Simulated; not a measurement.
**CuSi64 defect cell: relaxing the atoms and nudged elastic band**

The task, for CuSi64 defect cell: 3 runs in a chain (relaxing the atoms and nudged elastic band).

Method: DFT PBEsol, scalar-relativistic, plane waves, PAW.

**1. Starting point**

Symmetry: P-43m, No. 215, cubic system. Conventional cell: a = 10.862 Å, b = 10.862 Å, c = 10.862 Å, α = 90.00°, β = 90.00°, γ = 90.00°. Si (site symmetry 3m) is surrounded by 4 Si at 2.35 Å. Around Si (site symmetry 2mm) lie 4 Si at 2.35 Å and 1 Cu at 2.72 Å. Si (site symmetry 2) has 4 Si at 2.35 Å as nearest neighbours. Around Si (site symmetry 2mm) lie 4 Si at 2.35 Å. Si (site symmetry 3m) has 4 Si at 2.35 Å and 1 Cu at 2.35 Å as nearest neighbours. Si (site symmetry m) has 4 Si at 2.35 Å as nearest neighbours. Only part of the 10 independent sites is listed.

The input asks for a charge of +1 e on the cell.

As a file:

```cif
data_structure
_symmetry_space_group_name_H-M 'P-43m'
_symmetry_Int_Tables_number 215
_cell_length_a 10.8620
_cell_length_b 10.8620
_cell_length_c 10.8620
_cell_angle_alpha 90.000
_cell_angle_beta 90.000
_cell_angle_gamma 90.000
_cell_volume 1281.53
loop_
_atom_site_label
_atom_site_type_symbol
_atom_site_symmetry_multiplicity
_atom_site_Wyckoff_symbol
_atom_site_fract_x
_atom_site_fract_y
_atom_site_fract_z
_atom_site_occupancy
Si1 Si 4 e 0.75000 0.75000 0.75000 1
Si2 Si 4 e 0.75000 0.75000 0.25000 1
Si3 Si 6 f 0.75000 0.00000 0.00000 1
Si4 Si 12 h 0.75000 0.00000 0.50000 1
Si5 Si 6 g 0.75000 0.50000 0.50000 1
Si6 Si 4 e 0.87500 0.87500 0.87500 1
Si7 Si 12 i 0.87500 0.87500 0.37500 1
Si8 Si 12 i 0.87500 0.37500 0.37500 1
Si9 Si 4 e 0.37500 0.37500 0.37500 1
Cu1 Cu 1 a 0.00000 0.00000 0.00000 1
```

**2. Relaxing the atoms: CuSi64 defect cell, no spin, charge +1**

Contents of input.yaml:

```yaml
crystal:
  lattice:
    - [10.862, 0.0, 0.0]
    - [0.0, 10.862, 0.0]
    - [0.0, 0.0, 10.862]
  atoms:
    - { symbol: Si, position: [0.0, 0.0, 0.0] }
    - { symbol: Si, position: [0.0, 0.0, 0.5] }
    - { symbol: Si, position: [0.0, 0.5, 0.0] }
    - { symbol: Si, position: [0.0, 0.5, 0.5] }
    - { symbol: Si, position: [0.5, 0.0, 0.0] }
    - { symbol: Si, position: [0.5, 0.0, 0.5] }
    - { symbol: Si, position: [0.5, 0.5, 0.0] }
    - { symbol: Si, position: [0.5, 0.5, 0.5] }
    - { symbol: Si, position: [0.0, 0.25, 0.25] }
    - { symbol: Si, position: [0.0, 0.25, 0.75] }
    - { symbol: Si, position: [0.0, 0.75, 0.25] }
    - { symbol: Si, position: [0.0, 0.75, 0.75] }
    - { symbol: Si, position: [0.5, 0.25, 0.25] }
    - { symbol: Si, position: [0.5, 0.25, 0.75] }
    - { symbol: Si, position: [0.5, 0.75, 0.25] }
    - { symbol: Si, position: [0.5, 0.75, 0.75] }
    - { symbol: Si, position: [0.25, 0.0, 0.25] }
    - { symbol: Si, position: [0.25, 0.0, 0.75] }
    - { symbol: Si, position: [0.25, 0.5, 0.25] }
    - { symbol: Si, position: [0.25, 0.5, 0.75] }
    - { symbol: Si, position: [0.75, 0.0, 0.25] }
    - { symbol: Si, position: [0.75, 0.0, 0.75] }
    - { symbol: Si, position: [0.75, 0.5, 0.25] }
    - { symbol: Si, position: [0.75, 0.5, 0.75] }
    - { symbol: Si, position: [0.25, 0.25, 0.0] }
    - { symbol: Si, position: [0.25, 0.25, 0.5] }
    - { symbol: Si, position: [0.25, 0.75, 0.0] }
    - { symbol: Si, position: [0.25, 0.75, 0.5] }
    - { symbol: Si, position: [0.75, 0.25, 0.0] }
    - { symbol: Si, position: [0.75, 0.25, 0.5] }
    - { symbol: Si, position: [0.75, 0.75, 0.0] }
    - { symbol: Si, position: [0.75, 0.75, 0.5] }
    - { symbol: Si, position: [0.125, 0.125, 0.125] }
    - { symbol: Si, position: [0.125, 0.125, 0.625] }
    - { symbol: Si, position: [0.125, 0.625, 0.125] }
    - { symbol: Si, position: [0.125, 0.625, 0.625] }
    - { symbol: Si, position: [0.625, 0.125, 0.125] }
    - { symbol: Si, position: [0.625, 0.125, 0.625] }
    - { symbol: Si, position: [0.625, 0.625, 0.125] }
    - { symbol: Si, position: [0.625, 0.625, 0.625] }
    - { symbol: Si, position: [0.125, 0.375, 0.375] }
    - { symbol: Si, position: [0.125, 0.375, 0.875] }
    - { symbol: Si, position: [0.125, 0.875, 0.375] }
    - { symbol: Si, position: [0.125, 0.875, 0.875] }
    - { symbol: Si, position: [0.625, 0.375, 0.375] }
    - { symbol: Si, position: [0.625, 0.375, 0.875] }
    - { symbol: Si, position: [0.625, 0.875, 0.375] }
    - { symbol: Si, position: [0.625, 0.875, 0.875] }
    - { symbol: Si, position: [0.375, 0.125, 0.375] }
    - { symbol: Si, position: [0.375, 0.125, 0.875] }
    - { symbol: Si, position: [0.375, 0.625, 0.375] }
    - { symbol: Si, position: [0.375, 0.625, 0.875] }
    - { symbol: Si, position: [0.875, 0.125, 0.375] }
    - { symbol: Si, position: [0.875, 0.125, 0.875] }
    - { symbol: Si, position: [0.875, 0.625, 0.375] }
    - { symbol: Si, position: [0.875, 0.625, 0.875] }
    - { symbol: Si, position: [0.375, 0.375, 0.125] }
    - { symbol: Si, position: [0.375, 0.375, 0.625] }
    - { symbol: Si, position: [0.375, 0.875, 0.125] }
    - { symbol: Si, position: [0.375, 0.875, 0.625] }
    - { symbol: Si, position: [0.875, 0.375, 0.125] }
    - { symbol: Si, position: [0.875, 0.375, 0.625] }
    - { symbol: Si, position: [0.875, 0.875, 0.125] }
    - { symbol: Si, position: [0.875, 0.875, 0.625] }
    - { symbol: Cu, position: [0.25, 0.25, 0.25] }
total_charge: 1
scf:
  occupations: { method: fixed }
output:
  forces: true
  stress: false
  eigenvalues: true
kpoints:
  mp_grid: { grid: [2, 2, 2], shift: [0.5, 0.5, 0.5] }
hamiltonian:
  xc: pbesol
relax:
  f_tol: 0.01
  max_steps: 60
```

The run is started by

```console
$ dft run input.yaml --threads 8 --pin off --max-ram 18432MiB --backend cpu --events-out ev --progress --plain --runs-dir out
```

Standard output, shortened:

```text
Warning: RAYON_NUM_THREADS=8 ignored (pool sized by the plan → 8); use --threads N
[...]
Pseudopotentials: kind: paw
Pseudopotential: Si, paw, valence charge 4, recommended cutoff 420 eV (normal), Si.paw
Pseudopotential: Cu, paw, valence charge 19, recommended cutoff 420 eV (normal), Cu.paw
Functional definition: PBEsol
[...]
Crystal: 65 atoms, lattice volume = 1281.532 Å³
Basis set: ecut = 420 eV, 25173 PW (Γ), exchange–correlation on 150×150×150 points (8 copies of the dense FFT grid, shifted against one another)
Bands: 202, of which v1, the nominal top of the filled ones, is band 137 counted from 1 (136 counted from 0)
Symmetry: 24 space group operations
[...]
    - { symbol: Si, position: [0.8748116244346849, 0.6251883755653153, 0.8748116244346849] }
    - { symbol: Si, position: [0.378869817418641, 0.378869817418641, 0.12113018258135902] }
    - { symbol: Si, position: [0.37567194598902026, 0.37567194598902026, 0.6248855033855004] }
    - { symbol: Si, position: [0.37567194598902026, 0.8751144966144998, 0.12432805401097982] }
    - { symbol: Si, position: [0.37433716329199634, 0.874198259786763, 0.6258017402132371] }
    - { symbol: Si, position: [0.8751144966144998, 0.37567194598902026, 0.12432805401097982] }
    - { symbol: Si, position: [0.874198259786763, 0.37433716329199634, 0.6258017402132371] }
    - { symbol: Si, position: [0.874198259786763, 0.874198259786763, 0.12566283670800374] }
    - { symbol: Si, position: [0.8748116244346849, 0.8748116244346849, 0.6251883755653153] }
    - { symbol: Cu, position: [0.25, 0.25, 0.25] }
```

It took 20 s on 8 threads of AMD EPYC 9R14 (Zen 4), shared host; peak memory 1.8 GiB.

The steps of the relaxation:

| step | E - E(step 1) (eV/cell) | largest force component (eV/Å) |
| --- | --- | --- |
| 1 | 0.0000 | 0.5231 |
| 2 | -0.1548 | 0.1831 |
| 3 | -0.1711 | 0.0108 |
| 4 | -0.1712 | 0.0016 |

Step 1 is the start.

(Continued in part 2 of 3.)
